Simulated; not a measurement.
# LuTl: from a guess to a relaxed structure, part 2 of 2

Where does this trial cell of LuTl go when cell and atoms are let free?

DFT PBE, scalar-relativistic, plane waves, PAW. The steps go on from the part before.

## 4. Full relaxation

The end of the coarse run is made exact in the group found at a tolerance of 0.06 Å and reduced to its primitive cell.

Contents of input.yaml:

```yaml
crystal:
  lattice:
    - [0.0, 3.4416458579, 3.4416458579]
    - [3.4416458579, 0.0, 3.4416458579]
    - [3.4416458579, 3.4416458579, 0.0]
  atoms:
    - { symbol: Lu, position: [0.25, 0.25, 0.25] }
    - { symbol: Tl, position: [0.0, 0.0, 0.0] }
basis:
  ecutwfc: 420
kpoints:
  mp_grid: { grid: [14, 14, 14] }
hamiltonian:
  xc: pbe
scf:
  occupations: { method: gaussian, width: 0.1 }
output:
  forces: true
  stress: true
  eigenvalues: true
  write_density: true
  write_potential: true
  elf: true
  volumetric_format: npy
relax:
  adjacent_minimum: "off"
  f_tol: 0.01
  max_steps: 80
  cell: { stress_tol: 0.05 }
```

Command:

```
$ dft run input.yaml --threads 1 --pin off --max-ram 2560MiB --backend cpu --events-out ev --progress --plain --runs-dir out
```

Output:

```text
Warning: RAYON_NUM_THREADS=1 ignored (pool sized by the plan → 1); use --threads N
Engine: dft, aarch64-unknown-linux-gnu
Pseudopotentials: kind: paw
Pseudopotential: Lu, paw, valence charge 25, recommended cutoff 420 eV (normal), Lu.paw
Pseudopotential: Tl, paw, valence charge 13, recommended cutoff 420 eV (normal), Tl.paw
Functional definition: PBE
  parameter kappa = 0.804
  parameter beta = 0.06672455060314922
  exchange = pbe_x(kappa = kappa, mu = beta*pi^2/3)
  correlation = pbe_c(beta = beta)
Crystal: 2 atoms, lattice volume = 81.532 Å³
Basis set: ecut = 420 eV, 1639 PW (Γ), exchange–correlation on 72×72×72 points (8 copies of the dense FFT grid, shifted against one another)
Bands: 23, of which v1, the nominal top of the filled ones, is band 19 counted from 1 (18 counted from 0)
Symmetry: 24 space group operations
Space group: F-43m (ITA 216), of the structure as read, at distance tolerance 4.3e-5 Å
k-points: 104 of 2744 (time reversal used)
Non-local potential: Lu, projectors of the file, l = 0: 3, l = 1: 2, l = 2: 2, l = 3: 3
Non-local potential: Tl, projectors of the file, l = 0: 2, l = 1: 2, l = 2: 2, l = 3: 1
PAW form: soft (Blöchl's): semilocal exchange-correlation on the pseudo side does not see the compensation charge
PAW one-centre angular grid: Lu, 590 points (default); XC on 64 Gauss nodes
PAW one-centre angular grid: Tl, 590 points (default); XC on 64 Gauss nodes
Initial density: superposition of atomic densities (neutral atoms: chi_scale 0, normalization atom), corrected by the library's trained network
Initial wavefunctions: pseudopotential atomic-orbital guess
Functional: x = pbe(κ = 0.804, μ = 0.2195149727645171), c = pbe(β = 0.06672455060314922)
SCF iter   1: F=—  HF=-26175.125613 eV  |F-HF|=—  |Δ(HF+E_count)|=         —  Δρ=2.38e-3  dr2=7.10e-3  ethr=1.77e-3  ⟨swp⟩=5.2  Hψ=12101  notcnv=0
preconditioner: auto → LDOS  [metal: Δε(μ)=0.005 eV  Ē_g=8.948 eV  σ=0.100 eV  W_gap=0.03  n_scr=14 (ndim 8)  ℏωp=22.5 eV  f_vac=0.074  D(μ)=4.08/eV (n_scr^D=26)  β→1.0]
SCF iter   2: F=—  HF=-26175.124902 eV  |F-HF|=—  |Δ(HF+E_count)|=   7.12e-4  Δρ=1.51e-3  dr2=2.13e-3  ethr=1.87e-5  ⟨swp⟩=3.6  Hψ=7280  notcnv=0
SCF iter   3: F=—  HF=-26175.125545 eV  |F-HF|=—  |Δ(HF+E_count)|=   6.44e-4  Δρ=1.57e-3  dr2=1.37e-3  ethr=5.60e-6  ⟨swp⟩=3.0  Hψ=5198  notcnv=0
SCF iter   4: F=—  HF=-26175.123816 eV  |F-HF|=—  |Δ(HF+E_count)|=   1.73e-3  Δρ=3.22e-4  dr2=1.03e-4  ethr=3.61e-6  ⟨swp⟩=3.0  Hψ=6798  notcnv=0
SCF iter   5: F=—  HF=-26175.123799 eV  |F-HF|=—  |Δ(HF+E_count)|=   1.66e-5  Δρ=1.07e-4  dr2=1.06e-5  ethr=2.72e-7  ⟨swp⟩=2.5  Hψ=5023  notcnv=0
SCF iter   6: F=—  HF=-26175.123807 eV  |F-HF|=—  |Δ(HF+E_count)|=   7.66e-6  Δρ=2.65e-5  dr2=1.26e-6  ethr=2.80e-8  ⟨swp⟩=2.0  Hψ=3851  notcnv=0
SCF iter   7: F=—  HF=-26175.123807 eV  |F-HF|=—  |Δ(HF+E_count)|=   5.53e-8  Δρ=1.29e-5  dr2=2.64e-7  ethr=3.32e-9  ⟨swp⟩=2.0  Hψ=4301  notcnv=0
SCF iter   8: F=-26175.123807 eV  HF=-26175.123807 eV  |F-HF|=4.02e-8  |Δ(HF+E_count)|=   3.35e-8  Δρ=6.05e-6  dr2=6.97e-8  ethr=2.63e-10  ⟨swp⟩=13.2  Hψ=24507  notcnv=0
SCF 1 converged in 8 iterations: F = -26175.123807 eV  dr2 = 6.97e-8
  Residual-converged pass: ⟨swp⟩=1.0  Hψ=2810  notcnv=0  max |occ|·‖R‖ = 7.1e-9 eV (tolerance 1.0e-8 eV)  dr2=6.97e-8  dr2_onsite=1.74e-9  max |Δocc| = 1.1e-10
relax step   1: F+E_penalty+E_count = -26175.12380674 eV  Δ(F+E_penalty+E_count) = +0.000e0 eV  max|allowed force component| = 1.897e-16 eV/Å  Δτ_max = 0.0000 Å  P = +0.080 GPa  Ω = 81.532 Å³  (8 SCF iters, dr2 threshold 1.00e-7 eV, accepted)
Crystal: 2 atoms, lattice volume = 81.778 Å³
Initial density: handed on by an earlier stage of this run
Initial wavefunctions: those handed on with the density
iter 1 solved again at ethr=6.48e-8 eV; its pass at ethr=3.10e-3 eV (dr2=2.46e-5 eV) is discarded
SCF iter   1: F=—  HF=-26175.123826 eV  |F-HF|=—  |Δ(HF+E_count)|=         —  Δρ=1.16e-4  dr2=2.20e-5  ethr=6.48e-8  ⟨swp⟩=3.0  Hψ=15885  notcnv=0
preconditioner: auto → LDOS  [metal: Δε(μ)=0.008 eV  Ē_g=8.937 eV  σ=0.100 eV  W_gap=0.04  n_scr=14 (ndim 8)  ℏωp=22.5 eV  f_vac=0.078  D(μ)=4.09/eV (n_scr^D=26)  β→1.0]
SCF iter   2: F=—  HF=-26175.123819 eV  |F-HF|=—  |Δ(HF+E_count)|=   6.38e-6  Δρ=8.50e-5  dr2=5.82e-6  ethr=5.80e-8  ⟨swp⟩=2.0  Hψ=3980  notcnv=0
SCF iter   3: F=—  HF=-26175.123821 eV  |F-HF|=—  |Δ(HF+E_count)|=   1.37e-6  Δρ=3.81e-5  dr2=2.37e-6  ethr=1.53e-8  ⟨swp⟩=2.0  Hψ=3959  notcnv=0
SCF iter   4: F=—  HF=-26175.123820 eV  |F-HF|=—  |Δ(HF+E_count)|=   1.43e-7  Δρ=2.59e-5  dr2=1.28e-6  ethr=6.23e-9  ⟨swp⟩=2.1  Hψ=4245  notcnv=0
SCF iter   5: F=—  HF=-26175.123820 eV  |F-HF|=—  |Δ(HF+E_count)|=   4.93e-7  Δρ=1.03e-5  dr2=1.65e-7  ethr=3.36e-9  ⟨swp⟩=2.0  Hψ=4313  notcnv=0
SCF iter   6: F=-26175.123820 eV  HF=-26175.123820 eV  |F-HF|=3.49e-9  |Δ(HF+E_count)|=   3.88e-8  Δρ=3.01e-6  dr2=1.53e-8  ethr=4.21e-11  ⟨swp⟩=9.5  Hψ=23065  notcnv=0
SCF 2 converged in 6 iterations: F = -26175.123820 eV  dr2 = 1.53e-8
relax step   2: F+E_penalty+E_count = -26175.12381987 eV  Δ(F+E_penalty+E_count) = -1.313e-5 eV  max|allowed force component| = 1.434e-16 eV/Å  Δτ_max = 0.0000 Å  P = +0.001 GPa  Ω = 81.778 Å³  energy of the carried Pulay correction = -4.923e-5 eV  (6 SCF iters, dr2 threshold 1.60e-8 eV, accepted)
Initial wavefunctions: pseudopotential atomic-orbital guess (no wavefunctions were taken with the density)
iter 1 solved again at ethr=4.28e-8 eV; its pass at ethr=3.10e-3 eV (dr2=1.62e-5 eV) is discarded
SCF iter   1: F=—  HF=-26175.123872 eV  |F-HF|=—  |Δ(HF+E_count)|=         —  Δρ=4.95e-6  dr2=1.51e-8  ethr=4.28e-8  ⟨swp⟩=5.2  Hψ=22323  notcnv=0
preconditioner: auto → LDOS  [metal: Δε(μ)=0.008 eV  Ē_g=8.936 eV  σ=0.100 eV  W_gap=0.04  n_scr=14 (ndim 8)  ℏωp=22.5 eV  f_vac=0.078  D(μ)=4.09/eV (n_scr^D=26)  β→1.0]
SCF iter   2: F=—  HF=-26175.123873 eV  |F-HF|=—  |Δ(HF+E_count)|=   1.09e-6  Δρ=3.01e-6  dr2=1.03e-8  ethr=3.97e-11  ⟨swp⟩=3.5  Hψ=6563  notcnv=0
SCF iter   3: F=—  HF=-26175.123873 eV  |F-HF|=—  |Δ(HF+E_count)|=   1.03e-9  Δρ=2.50e-6  dr2=7.06e-9  ethr=2.70e-11  ⟨swp⟩=3.0  Hψ=5116  notcnv=0
SCF iter   4: F=—  HF=-26175.123873 eV  |F-HF|=—  |Δ(HF+E_count)|=   2.94e-9  Δρ=1.59e-6  dr2=2.20e-9  ethr=1.86e-11  ⟨swp⟩=2.5  Hψ=5343  notcnv=0
SCF iter   5: F=—  HF=-26175.123873 eV  |F-HF|=—  |Δ(HF+E_count)|=  3.46e-10  Δρ=6.19e-7  dr2=6.09e-10  ethr=5.79e-12  ⟨swp⟩=2.7  Hψ=4288  notcnv=0
SCF iter   6: F=—  HF=-26175.123873 eV  |F-HF|=—  |Δ(HF+E_count)|=  1.67e-10  Δρ=2.15e-7  dr2=6.24e-11  ethr=1.60e-12  ⟨swp⟩=2.0  Hψ=3561  notcnv=0
SCF iter   7: F=-26175.123873 eV  HF=-26175.123873 eV  |F-HF|=7.28e-12  |Δ(HF+E_count)|=    0.00e0  Δρ=5.66e-8  dr2=3.06e-12  ethr=1.00e-12  ⟨swp⟩=6.9  Hψ=17833  notcnv=0
SCF 3 converged in 7 iterations: F = -26175.123873 eV  dr2 = 3.06e-12
relax step   3: F+E_penalty+E_count = -26175.12387274 eV  Δ(F+E_penalty+E_count) = -5.287e-5 eV  max|allowed force component| = 2.035e-16 eV/Å  Δτ_max = 0.0000 Å  P = +0.001 GPa  Ω = 81.778 Å³  stress off target by 1.12e-3 GPa  SCF on the basis re-selected at this cell (its energy is not comparable with the rows above)  (7 SCF iters)
basis re-selected at this cell: Δ(F+E_penalty+E_count) = -5.287e-5 eV, ΔP = +0.000 GPa vs the last step (what re-selecting the basis moved, of the pressure what is left beyond the Pulay correction that the steps carried, after the strain that the cell walked since its last selection, with what the two solves' SCF thresholds leave and, on support functions, any second-order correction that the steps lacked; it is no measure of the basis error at this ecutwfc). This SCF's stress stands 1.12e-3 GPa from its target on what of the cell is left free (relax.cell.stress_tol is 5.00e-2 GPa) and its largest allowed force component is 2.04e-16 eV/Å (relax.f_tol is 1.00e-2 eV/Å): within both
SCF converged after 7 iterations
Free energy (F): -26175.123873 eV
Harris-Foulkes:  -26175.123873 eV  (|F-HF|=7.28e-12)
Internal energy: -26175.103441 eV  (E = F + TS)
E sigma→0 (E₀):  -26175.113657 eV
Entropy (-TS):   -0.020432 eV (-10.216 meV/atom)
Fermi energy:    7.602217 eV
--- Per-component energies (eV) ---
  E_band       = -211.747289
  E_kinetic    = 747.820836
  E_local      = -9430.950341  (includes V_loc(G=0)·N_el)
  E_nonlocal   = 894.271492
  E_hartree    = 3947.429455
  E_xc         = -446.185290
  E_vxc        = -397.017360  (∫ρ·V_xc dr)
  E_paw        = -17538.850246  (= ΣΔE_a)
  E_vpaw       = 79.269057  (= ΣTr[D̂ρ^β])
  E_aug_tail   = 0.000064  (compensation charges beyond the density's cutoff)
  E_ewald      = -4348.639411
  E_smearing   = -0.020432  (= −TS)
  E_closure    = 0.000000  (closes the sum)
  Σ components = -26175.123873   (vs F -26175.123873, Δ=0.00e0)
--- Forces (eV/Å), atoms counted from 1 ---
  atom   1  Lu     0.00000000     0.00000000     0.00000000
  atom   2  Tl    -0.00000000    -0.00000000    -0.00000000
  max |Σ_I F_I| component: 1.67e-16 eV/Å
--- Stress (GPa, compression-positive) ---
        0.001118      -0.000000      -0.000000
       -0.000000       0.001118       0.000000
       -0.000000      -0.000000       0.001118
  P = ⅓ Tr σ = 0.0011 GPa (0.011 kbar)
--- Band table (eV; the first three rows and the last of 104) ---
  k-point 0: bands = ["-49.7079", "-20.3652", "-20.3652", "-20.3652", "-4.0127", "-4.0127", "-4.0127", "-3.9671", "-3.9671", "-0.1213", "1.5780", "1.5780", "1.5780", "1.5863", "1.5863", "1.5863", "1.6105", "7.4336", "7.4336", "7.4336", "9.8429", "9.8429", "10.2288"]
  k-point 1: bands = ["-49.7079", "-20.3656", "-20.3652", "-20.3652", "-4.0148", "-4.0131", "-4.0131", "-3.9663", "-3.9663", "-0.0814", "1.5782", "1.5783", "1.5783", "1.5862", "1.5862", "1.5863", "1.6114", "7.2650", "7.4519", "7.4519", "9.8179", "9.8179", "10.4407"]
  k-point 2: bands = ["-49.7078", "-20.3669", "-20.3653", "-20.3653", "-4.0210", "-4.0142", "-4.0142", "-3.9644", "-3.9644", "0.0346", "1.5788", "1.5788", "1.5788", "1.5860", "1.5860", "1.5864", "1.6138", "6.8759", "7.5012", "7.5012", "9.7624", "9.7624", "10.9288"]
  k-point 103: bands = ["-49.7077", "-20.3728", "-20.3696", "-20.3673", "-4.0537", "-4.0360", "-4.0186", "-3.9602", "-3.9483", "1.2430", "1.5776", "1.5818", "1.5863", "1.5872", "1.5875", "1.5906", "1.6561", "5.7952", "6.5604", "7.6511", "8.7910", "9.8876", "10.0727"]
--- Relaxed structure (2 steps of the walk, 2 accepted, 1 SCFs on fresh bases) ---
  F+E_penalty+E_count = -26175.12387274 eV   max|allowed force component| = 2.035e-16 eV/Å   (the final SCF, on the basis selected at the relaxed cell)
  cell:  # Å, volume = 81.7784 Å³
    - [4.076297626316472e-34, 3.445107689566353, 3.445107689566353]
    - [3.445107689566353, 1.2738430082238974e-35, 3.445107689566353]
    - [3.445107689566353, 3.445107689566353, 4.7132191304284215e-34]
  atoms:
    - { symbol: Lu, position: [0.25, 0.25, 0.25] }
    - { symbol: Tl, position: [-7.787705698384437e-34, 8.16076944441483e-34, 6.761780396800859e-34] }
```

Run time: 76 s. Hardware: 1 thread of Arm Neoverse V2, shared host; peak memory 0.51 GiB.

Step by step:

```csv
step,E - E(step 1) (eV/cell),largest force component (eV/Å),pressure (GPa),volume (Å³)
1,0.0000,0.0000,0.08,81.53
2,0.0000,0.0000,0.00,81.78
3,-0.0001,0.0000,0.00,81.78
```

Step 1 is the start. Step 3 repeats the geometry before it on a plane-wave basis chosen anew for that cell, so its energy need not be comparable with the rows above.

Lengths and angles in the start's conventional setting:

|  | before | after | change |
| --- | --- | --- | --- |
| a (Å) | 6.883 | 6.890 | +0.1 % |
| b (Å) | 6.883 | 6.890 | +0.1 % |
| c (Å) | 6.883 | 6.890 | +0.1 % |
| volume (Å³/atom) | 40.77 | 40.89 | +0.3 % |
| shortest distance (Å) | 2.981 | 2.984 | +0.1 % |
| space group (0.01 Å) | F-43m | F-43m | same |

The run keeps the 24 symmetry operations of the start, so it could not have lowered the symmetry.

Axes a, b and c in the maps are those of this run's conventional cell (a, b, c = 6.890, 6.890, 6.890 Å).

Density in a lattice plane of the grid's cell (edges 6.89 and 6.89 Å, at 0.000 of the third edge), which holds Tl.

Ten even steps from '0' (0.01 e/Å³) to '9' (9.12 e/Å³):
```
642100000000000000000124
221000000000000000000012
000000000000000000000000
000000000000000000000000
000000000000000000000000
000000000000000000000000
000000000000000000000000
000000000012221000000000
000000000124642100000000
000000000137973100000000
000000000124642100000000
000000000012221000000000
000000000000000000000000
000000000000000000000000
000000000000000000000000
000000000000000000000000
000000000000000000000000
221000000000000000000012
642100000000000000000124
973100000000000000000137
```
Columns run along the first of these edges and rows up along the second, over one cell in 24 and 20 even steps from the bottom left corner. Atoms in the plane (fractional): Tl at (0.00, 0.00), Tl at (0.50, 0.50).

ELF in the same plane.

Ten even steps from ' ' (0.02) to '@' (0.41):
```
  ..**@@%%@@@@##==::..      ..::==##@@@@%%@@**..
**%%@@%%@@@@%%**--::::......::::--**%%@@@@@@@@%%
@@@@%%@@@@%%**==--------==--------==**%%@@@@%%@@
@@@@@@@@%%++--::--==**######**==--::--++%%@@@@@@
@@@@@@##++--::--++##@@@@@@@@@@##++--::--++##@@@@
####**==--::--++%%@@@@@@@@@@@@@@%%++--::--==**##
==--------==**%%@@@@%%@@@@@@%%@@@@%%**==--------
....::::--**%%@@@@%%@@%%**%%@@@@@@@@%%**--::::..
    ..::==##@@@@%%@@**..  ..**@@%%@@@@##==::..  
    ..::++%%@@@@%%@@==      ==@@%%@@@@%%++::..  
    ..::==##@@@@%%@@**..  ..**@@%%@@@@##==::..  
....::::--**%%@@@@@@@@%%**%%@@%%@@@@%%**--::::..
==--------==**%%@@@@%%@@@@@@%%@@@@%%**==--------
####**==--::--++%%@@@@@@@@@@@@@@%%++--::--==**##
@@@@@@##++--::--++##@@@@@@@@@@##++--::--++##@@@@
@@@@@@@@%%++--::--==**######**==--::--++%%@@@@@@
@@@@%%@@@@%%**==--------==--------==**%%@@@@%%@@
**%%@@@@@@@@%%**--::::......::::--**%%@@@@%%@@%%
  ..**@@%%@@@@##==::..      ..::==##@@@@%%@@**..
    ==@@%%@@@@%%++::..      ..::++%%@@@@%%@@==  
```
Columns run along the first of these edges and rows up along the second, over one cell in 24 and 20 even steps from the bottom left corner. Atoms in the plane (fractional): Tl at (0.00, 0.00), Tl at (0.50, 0.50).

Both are smooth fields of the valence electrons: close to the nuclei they are not physical.

## 5. What came out

This closing draws on all 2 parts. Changes of volume or cell count from the first structure of part 1.

```
                              quantity                                                                      value
symmetry at the end (tolerance 0.05 Å)                                                space group F-43m (No. 216)
                     conventional cell  a = 6.890 Å, b = 6.890 Å, c = 6.890 Å, α = 90.00°, β = 90.00°, γ = 90.00°
                                volume                                                              40.89 Å³/atom
              energy over the elements                                                              +0.73 eV/atom
                       gap on the mesh                                                               none (metal)
```

What this shows: The space group F-43m (No. 216) is kept, and the volume per atom grows by 74.0 % from the first guess. The formation energy is positive, so the separate elements lie lower. No finished test with a distortion of lower symmetry is shown, so the end may be a saddle point. Spin-orbit coupling is left out for Lu, Tl.
